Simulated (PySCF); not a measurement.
**C7H6O: a tour of settings**

Aim: see how C7H6O (`O=C[C@@]12C=C[C@H]3[C@@H]1[C@H]32`) answers to the choice of functional, basis, grid and SCF options, and what happens with inputs that are wrong on purpose.

The runs use PySCF 2.14.0, with density-fitted response routines of our own; the level of theory stands in each step. All values are computed, except where a source is named. Atoms are numbered from 0 throughout.

## (1) The molecule as given

14 atoms, charge 0, multiplicity 1; geometry from: GFN2-xTB.

Bonds of the start (Å): O0–C1 1.20, C1–C2 1.47, C2–C3 1.49, C3–C4 1.33, C4–C5 1.49, C5–C6 1.52, C6–C7 1.44, C6–C2 1.54, C7–C2 1.54, C7–C5 1.52, C1–H8 1.11, C3–H9 1.07, C4–H10 1.07, C5–H11 1.08, C6–H12 1.07, C7–H13 1.07.

## (2) Spin-spin couplings: PBE0/6-31G* in dichloromethane

Job settings and geometry (Å):

```
{"job": {"kind": "j", "xc": "PBE0", "basis": "6-31G*", "solvent": "dichloromethane", "scf": {"conv": 1e-07}}, "charge": 0, "multiplicity": 1}
O      2.783742    -0.756790    -0.019956
C      1.753587    -0.939442     0.575686
C      0.464499    -0.323451     0.246133
C     -0.797755    -0.568792     1.002754
C     -1.729601     0.162615     0.400305
C     -1.039213     0.855041    -0.723110
C      0.409385     1.094862    -0.345428
C      0.103119    -0.011606    -1.215588
H      1.710842    -1.617296     1.452594
H     -0.874099    -1.215813     1.853569
H     -2.771107     0.270745     0.629510
H     -1.560977     1.523718    -1.390386
H      1.092574     1.916194    -0.337476
H      0.454326    -0.390459    -2.150775
```

With the program's defaults for keys left out, this is: PBE0/6-31G* indirect spin-spin coupling, non-relativistic, IEF-PCM dichloromethane.

Started as:

```sh
OMP_NUM_THREADS=1 python probes_run.py task.json out
```

One launch serves the whole session: the jobs run in the order shown.

The log of the run:

```text
final grid: 121896 points
cycle   1  E = -344.9309754969  dE =  1.831e+00  |g| = 7.600e-01  |ddm| = 3.941e+00
cycle   2  E = -344.6549726513  dE =  2.760e-01  |g| = 1.410e+00  |ddm| = 2.037e+00
cycle   3  E = -345.0481767817  dE = -3.932e-01  |g| = 1.284e-01  |ddm| = 1.459e+00
cycle   4  E = -345.0518556646  dE = -3.679e-03  |g| = 5.105e-02  |ddm| = 2.096e-01
cycle   5  E = -345.0524415090  dE = -5.858e-04  |g| = 1.414e-02  |ddm| = 6.791e-02
cycle   6  E = -345.0524847631  dE = -4.325e-05  |g| = 4.609e-03  |ddm| = 1.474e-02
cycle   7  E = -345.0524895835  dE = -4.820e-06  |g| = 1.538e-03  |ddm| = 5.367e-03
cycle   8  E = -345.0524901152  dE = -5.317e-07  |g| = 3.331e-04  |ddm| = 1.807e-03
cycle   9  E = -345.0524901373  dE = -2.212e-08  |g| = 1.042e-04  |ddm| = 4.810e-04
converged SCF energy = -345.0524901373

Indirect spin-spin couplings (Hz)
  i      j    bonds     total        FC       PSO       DSO        SD
  0 O    1 C    1     10.673    -6.368    17.121    -0.080         -
  0 O    2 C    2     -0.396    -2.202     1.790     0.016         -
  0 O    3 C    3     -0.418    -0.492     0.030     0.045         -
  0 O    6 C    3     -1.416    -1.510     0.099    -0.005         -
  0 O    7 C    3     -1.415    -1.508     0.099    -0.005         -
  0 O    8 H    2     -1.703    -4.874     2.810     0.361         -
  0 O    9 H    4      0.552     0.179     0.203     0.169         -
  0 O   10 H    5     -0.236    -0.352    -0.065     0.181         -
  1 C    2 C    1     64.038    66.063    -2.367     0.342         -
  1 C    3 C    2      4.583     4.646    -0.103     0.041         -
  1 C    4 C    3      4.042     4.015     0.092    -0.064         -
  1 C    5 C    3      5.816     5.645     0.246    -0.075         -
  1 C    6 C    2     -1.394    -1.429     0.005     0.030         -
  1 C    7 C    2     -1.390    -1.425     0.005     0.030         -
  1 C    8 H    1    174.884   174.864    -1.128     1.148         -
  1 C    9 H    3      0.688     0.779    -0.212     0.121         -
  1 C   10 H    4      1.010     1.119     0.208    -0.317         -
  1 C   11 H    4      2.281     2.370     0.296    -0.384         -
  1 C   12 H    3      0.591     0.635     0.007    -0.050         -
  1 C   13 H    3      0.592     0.635     0.007    -0.050         -
  2 C    3 C    1     71.487    72.633    -1.462     0.316         -
  2 C    4 C    2      1.633     1.671    -0.083     0.045         -
  2 C    5 C    2      1.108     1.038    -0.013     0.082         -
  2 C    6 C    1     29.848    30.255    -0.708     0.301         -
  2 C    7 C    1     29.858    30.265    -0.708     0.301         -
  2 C    8 H    2     27.445    27.793    -0.399     0.050         -
  2 C    9 H    2      8.771     8.969    -0.069    -0.129         -
  2 C   10 H    3      8.654     8.849     0.283    -0.478         -
  2 C   11 H    3      9.857    10.007     0.395    -0.545         -
  2 C   12 H    2      1.273     1.430     0.104    -0.262         -
  2 C   13 H    2      1.269     1.426     0.104    -0.261         -
  3 C    4 C    1    105.194   112.729    -7.757     0.223         -
  3 C    5 C    2      1.782     1.851    -0.092     0.023         -
  3 C    6 C    2      1.881     1.845     0.022     0.013         -
  3 C    7 C    2      1.898     1.862     0.022     0.013         -
  3 C    8 H    3     -0.045    -0.061    -0.186     0.202         -
  3 C    9 H    1    169.910   169.115    -0.209     1.005         -
  3 C   10 H    2     -2.750    -1.215    -1.009    -0.526         -
  3 C   11 H    3      4.863     5.225     0.204    -0.567         -
  3 C   12 H    3     -0.542    -0.403     0.267    -0.406         -
  3 C   13 H    3     -0.541    -0.402     0.267    -0.406         -
  4 C    5 C    1     71.214    72.270    -1.325     0.269         -
  4 C    6 C    2      0.469     0.456     0.006     0.007         -
  4 C    7 C    2      0.450     0.437     0.005     0.007         -
  4 C    9 H    2     -3.152    -1.610    -1.017    -0.525         -
  4 C   10 H    1    169.779   169.066    -0.235     0.947         -
  4 C   11 H    2      2.080     2.404    -0.090    -0.234         -
  4 C   12 H    3     -0.775    -0.634     0.279    -0.420         -
  4 C   13 H    3     -0.776    -0.635     0.279    -0.420         -
  5 C    6 C    1     35.116    35.630    -0.770     0.256         -
  5 C    7 C    1     35.084    35.598    -0.771     0.256         -
  5 C    8 H    4      0.174     0.237     0.295    -0.359         -
  5 C    9 H    3      9.344     9.564     0.313    -0.534         -
  5 C   10 H    2      8.430     8.702    -0.029    -0.243         -
  5 C   11 H    1    163.519   162.263     0.163     1.093         -
  5 C   12 H    2      1.834     2.066     0.180    -0.413         -
  5 C   13 H    2      1.829     2.062     0.180    -0.413         -
  6 C    7 C    1     -7.819    -5.979    -2.088     0.248         -
  6 C    8 H    3      1.251     1.375     0.223    -0.346         -
  6 C    9 H    3      0.488     0.541     0.386    -0.439         -
  6 C   10 H    3      1.367     1.449     0.362    -0.445         -
  6 C   11 H    2     -1.719    -1.632     0.146    -0.233         -
  6 C   12 H    1    196.859   196.528    -0.806     1.137         -
  6 C   13 H    2     -4.144    -3.748     0.107    -0.503         -
  7 C    8 H    3      1.252     1.375     0.223    -0.346         -
  7 C    9 H    3      0.488     0.541     0.386    -0.439         -
  7 C   10 H    3      1.375     1.458     0.362    -0.445         -
  7 C   11 H    2     -1.731    -1.644     0.145    -0.233         -
  7 C   12 H    2     -4.148    -3.752     0.107    -0.503         -
  7 C   13 H    1    196.875   196.544    -0.806     1.137         -
  8 H    9 H    4      0.504    -0.006    -0.872     1.383         -
  8 H   10 H    5     -0.527    -0.107     0.647    -1.067         -
  8 H   11 H    5      1.077     1.625     0.993    -1.542         -
  8 H   12 H    4     -0.881    -0.292     0.800    -1.389         -
  8 H   13 H    4     -0.882    -0.293     0.800    -1.388         -
  9 H   10 H    3      6.374     7.213     0.391    -1.230         -
  9 H   11 H    4      0.906     1.818     1.255    -2.167         -
  9 H   12 H    4     -0.972    -0.311     1.065    -1.726         -
  9 H   13 H    4     -0.972    -0.311     1.066    -1.727         -
 10 H   11 H    3      1.293     1.626     0.260    -0.593         -
 10 H   12 H    4     -0.835    -0.168     1.055    -1.722         -
 10 H   13 H    4     -0.834    -0.166     1.055    -1.722         -
 11 H   12 H    3      0.821     1.390     0.537    -1.106         -
 11 H   13 H    3      0.826     1.395     0.537    -1.106         -
 12 H   13 H    3      7.060     7.868     0.808    -1.617         -
```

It took 23 s on 1 thread of AMD EPYC 7R43, shared host; peak memory 0.74 GiB.

The basis is not made for couplings: without tight functions at the nuclei these values are rough.

Couplings of 1 Hz or more, nine at most for each number of bonds, with means over like pairs (isotopes 13C, 1H, 17O):

| pair | bonds | J (Hz) | Fermi contact (Hz) | dihedral (°) |
| --- | --- | --- | --- | --- |
| C6–H12 | 1 | 196.9 | 196.5 | – |
| C1–H8 | 1 | 174.9 | 174.9 | – |
| C3–H9 | 1 | 169.9 | 169.1 | – |
| C4–H10 | 1 | 169.8 | 169.1 | – |
| C5–H11 | 1 | 163.5 | 162.3 | – |
| C3–C4 | 1 | 105.2 | 112.7 | – |
| C2–C3 | 1 | 71.5 | 72.6 | – |
| C4–C5 | 1 | 71.2 | 72.3 | – |
| C1–C2 | 1 | 64.0 | 66.1 | – |
| C2–H8 | 2 | 27.4 | 27.8 | – |
| C2–H9 | 2 | 8.8 | 9.0 | – |
| C5–H10 | 2 | 8.4 | 8.7 | – |
| C1–C3 | 2 | 4.6 | 4.6 | – |
| C6–H13 | 2 | -4.1 | -3.8 | – |
| C4–H9 | 2 | -3.2 | -1.6 | – |
| C3–H10 | 2 | -2.8 | -1.2 | – |
| C4–H11 | 2 | 2.1 | 2.4 | – |
| C3–C6 | 2 | 1.9 | 1.9 | – |
| C2–H11 | 3 | 9.9 | 10.0 | – |
| C5–H9 | 3 | 9.3 | 9.6 | 180 |
| C2–H10 | 3 | 8.7 | 8.8 | -180 |
| H12–H13 | 3 | 7.1 | 7.9 | 0 |
| H9–H10 | 3 | 6.4 | 7.2 | 0 |
| C1–C5 | 3 | 5.8 | 5.6 | – |
| C3–H11 | 3 | 4.9 | 5.2 | 180 |
| C1–C4 | 3 | 4.0 | 4.0 | -180 |
| O0–C6 | 3 | -1.4 | -1.5 | -33 |
| C1–H11 | 4 | 2.3 | 2.4 | – |
| C1–H10 | 4 | 1.0 | 1.1 | – |

The spin-dipole term was not solved, so all couplings lack that part.

The response was solved for the nuclei of C, H alone, so couplings that need other nuclei can be missing.

Quadrupole couplings from the field gradients of the same density:

| atom | isotope | eQq/h (MHz) | η |
| --- | --- | --- | --- |
| O0 | 17O | 11.0 | 0.34 |

## (3) J couplings: WP04/pcseg-1

Same as in step 2 but for these lines:

```diff
@@ -1,2 +1,2 @@
-{"job": {"kind": "j", "xc": "PBE0", "basis": "6-31G*", "solvent": "dichloromethane", "scf": {"conv": 1e-07}}, "charge": 0, "multiplicity": 1}
+{"job": {"kind": "j", "xc": "WP04", "basis": "pcseg-1", "scf": {"max_cycle": 79}}, "charge": 0, "multiplicity": 3}
 O      2.783742    -0.756790    -0.019956
```

Level: WP04/pcseg-1.

The log of the run:

```text
NotImplementedError: this response code serves closed shells only; the SCF ended at -353.32557591 Eh with <S^2> = 2.0059
```

It took 49 s on 1 thread of AMD EPYC 7R43, shared host; peak memory 0.59 GiB.

**What went wrong.** The input makes an open shell, and this response code serves closed shells alone. The remedy is to restore the closed-shell charge and spin, or use an unrestricted response code.

## (4) Excited states and response: PBE0/def2-SVPD in dichloromethane

Same as in step 3 but for these lines:

```diff
@@ -1,2 +1,2 @@
-{"job": {"kind": "j", "xc": "WP04", "basis": "pcseg-1", "scf": {"max_cycle": 79}}, "charge": 0, "multiplicity": 3}
+{"job": {"kind": "uv", "xc": "PBE0", "basis": "def2-SVPD", "solvent": "dichloromethane", "nstates": 12, "ntriplets": 2, "tda": true, "scf": {"guess": "vsap", "aux": "def2-universal-jkfit"}}, "charge": 0, "multiplicity": 1}
 O      2.783742    -0.756790    -0.019956
```

With the program's defaults for keys left out, this is: TDA PBE0/def2-SVPD, vertical, IEF-PCM dichloromethane (non-equilibrium linear response), core orbitals frozen in the response.

The log of the run:

```text
final grid: 121896 points
cycle   1  E = -341.3597155899  dE =  2.112e+00  |g| = 3.560e+00  |ddm| = 2.778e+01
cycle   2  E = -323.4767866490  dE =  1.788e+01  |g| = 7.878e+00  |ddm| = 4.242e+01
cycle   3  E = -343.4121809159  dE = -1.994e+01  |g| = 2.408e+00  |ddm| = 2.876e+01
cycle   4  E = -344.7107673693  dE = -1.299e+00  |g| = 7.432e-01  |ddm| = 5.765e+00
cycle   5  E = -344.8156686433  dE = -1.049e-01  |g| = 2.345e-01  |ddm| = 1.937e+00
cycle   6  E = -344.8231083656  dE = -7.440e-03  |g| = 1.781e-01  |ddm| = 6.352e-01
cycle   7  E = -344.8295166873  dE = -6.408e-03  |g| = 4.213e-02  |ddm| = 3.645e-01
cycle   8  E = -344.8298845634  dE = -3.679e-04  |g| = 1.008e-02  |ddm| = 1.046e-01
cycle   9  E = -344.8299087280  dE = -2.416e-05  |g| = 2.226e-03  |ddm| = 3.164e-02
cycle  10  E = -344.8299096419  dE = -9.139e-07  |g| = 1.026e-03  |ddm| = 7.569e-03
cycle  11  E = -344.8299099093  dE = -2.674e-07  |g| = 1.731e-04  |ddm| = 3.272e-03
cycle  12  E = -344.8299099152  dE = -5.930e-09  |g| = 6.988e-05  |ddm| = 6.974e-04
cycle  13  E = -344.8299099165  dE = -1.296e-09  |g| = 1.402e-05  |ddm| = 2.664e-04
cycle  14  E = -344.8299099166  dE = -3.467e-11  |g| = 8.520e-06  |ddm| = 5.871e-05
converged SCF energy = -344.8299099166

Static polarisability (au): isotropic 95.367, principal 73.132 97.593 115.377

Singlet excitations
state   eV       nm        f      main configurations
  1   4.3235    286.8   0.00043   H-1->L 0.95
  2   4.3748    283.4   0.00561   H->L 0.99
  3   5.7519    215.6   0.00104   H-2->L 0.93
  4   5.8877    210.6   0.07977   H->L+1 0.91
  5   6.4684    191.7   0.00006   H-1->L+1 0.74, H-2->L+1 0.22
  6   6.6567    186.3   0.03314   H->L+2 0.63, H-2->L+1 0.19, H-1->L+1 0.08
  7   6.6812    185.6   0.02096   H-2->L+1 0.55, H->L+2 0.24, H-1->L+1 0.14
  8   6.7899    182.6   0.33558   H-3->L 0.91
  9   7.0974    174.7   0.00031   H->L+3 0.94
 10   7.1628    173.1   0.00004   H->L+4 0.84, H->L+2 0.10
 11   7.3607    168.4   0.00577   H->L+5 0.95
 12   7.5960    163.2   0.00187   H-1->L+2 0.69, H-1->L+3 0.13, H-3->L+1 0.11

Triplet excitations (Tamm-Dancoff, eV): 3.5836 3.7133
```

Run time: 57 s. Hardware: 1 thread of AMD EPYC 7R43, shared host; peak memory 0.95 GiB.

Frontier orbitals and where they lie:

| orbital | eV | atoms |
| --- | --- | --- |
| HOMO−3 | -8.85 | C5 21 %, C2 21 %, C7 15 % |
| HOMO−2 | -8.27 | C7 30 %, C6 30 %, C2 8 % |
| HOMO−1 | -7.73 | O0 58 %, C1 16 %, H8 9 % |
| HOMO | -6.64 | C3 30 %, C4 29 %, C6 8 % |
| LUMO | -1.16 | C1 39 %, O0 29 %, C2 9 % |
| LUMO+1 | -0.06 | C4 31 %, C3 29 %, C5 7 % |
| LUMO+2 | 1.10 | C1 19 %, O0 12 %, C7 8 % |

With each of the 12 states as a Gaussian band of 0.4 eV half-width at 1/e, the curve within the window shown has maxima at 284 nm (ε 240), 208 nm (ε 3,400), 183 nm (ε 16,000) L/(mol cm). Beyond the last state computed it falls off for lack of states. The curve at chosen wavelengths:

```tsv
nm	ε (L/mol/cm)
157	89
164	614
171	4153
178	12594
185	15180
192	8889
199	4145
206	3420
213	3244
220	2212
227	1062
234	380
241	112
248	45
255	59
262	109
269	172
276	223
283	244
290	231
297	192
304	143
311	97
318	61
325	35
332	19
```

Ground-state properties from the same run:

| property | computed |
| --- | --- |
| dipole moment (D) | 3.09 |
| polarisability (Å³) | 14.13 |
| HOMO–LUMO gap (eV) | 5.48 |
| −ε(HOMO) (eV) | 6.64 |

## (5) Excited states and response: HCTH407/pcSseg-1

Same as in step 4 but for these lines:

```diff
@@ -1,2 +1,2 @@
-{"job": {"kind": "uv", "xc": "PBE0", "basis": "def2-SVPD", "solvent": "dichloromethane", "nstates": 12, "ntriplets": 2, "tda": true, "scf": {"guess": "vsap", "aux": "def2-universal-jkfit"}}, "charge": 0, "multiplicity": 1}
+{"job": {"kind": "uv", "xc": "HCTH407", "basis": "pcSseg-1", "nstates": 1, "ntriplets": 5, "tda": false, "scf": {"aux": "def2-universal-jkfit", "conv": 1e-11}}, "charge": 0, "multiplicity": 1}
 O      2.783742    -0.756790    -0.019956
```

Level: TDDFT HCTH407/pcSseg-1, vertical, gas phase, core orbitals frozen in the response.

The log of the run:

```text
final grid: 121896 points
cycle   1  E = -345.1932840050  dE =  1.488e+00  |g| = 9.093e-01  |ddm| = 3.834e+00
cycle   2  E = -344.0938407179  dE =  1.099e+00  |g| = 2.370e+00  |ddm| = 5.292e+00
cycle   3  E = -345.3328449303  dE = -1.239e+00  |g| = 3.655e-01  |ddm| = 4.764e+00
cycle   4  E = -345.3607115502  dE = -2.787e-02  |g| = 1.731e-01  |ddm| = 6.878e-01
cycle   5  E = -345.3666991403  dE = -5.988e-03  |g| = 6.619e-02  |ddm| = 2.492e-01
cycle   6  E = -345.3676055109  dE = -9.064e-04  |g| = 2.849e-02  |ddm| = 7.987e-02
cycle   7  E = -345.3678120246  dE = -2.065e-04  |g| = 7.758e-03  |ddm| = 3.570e-02
cycle   8  E = -345.3678273421  dE = -1.532e-05  |g| = 1.360e-03  |ddm| = 1.044e-02
cycle   9  E = -345.3678276450  dE = -3.029e-07  |g| = 7.185e-04  |ddm| = 2.034e-03
cycle  10  E = -345.3678277638  dE = -1.187e-07  |g| = 2.221e-04  |ddm| = 1.014e-03
cycle  11  E = -345.3678277756  dE = -1.183e-08  |g| = 7.973e-05  |ddm| = 3.237e-04
cycle  12  E = -345.3678277771  dE = -1.535e-09  |g| = 1.014e-05  |ddm| = 7.881e-05
cycle  13  E = -345.3678277771  dE = -1.387e-11  |g| = 7.357e-06  |ddm| = 2.109e-05
cycle  14  E = -345.3678277771  dE = -1.546e-11  |g| = 1.423e-06  |ddm| = 1.055e-05
cycle  15  E = -345.3678277771  dE =  2.956e-12  |g| = 4.714e-07  |ddm| = 1.385e-06
converged SCF energy = -345.3678277771

Static polarisability (au): isotropic 67.516, principal 46.347 71.583 84.620

Singlet excitations
state   eV       nm        f      main configurations
  1   3.6721    337.6   0.00347   H->L 0.99

Triplet excitations (Tamm-Dancoff, eV): 3.4622 3.5535 3.7316 4.8424 4.8741
```

It took 51 s on 1 thread of AMD EPYC 7R43, shared host; peak memory 0.68 GiB.

Key values: HOMO -5.74 eV, LUMO -2.19 eV; lowest singlet 3.67 eV.

[end of part 1 of 2]
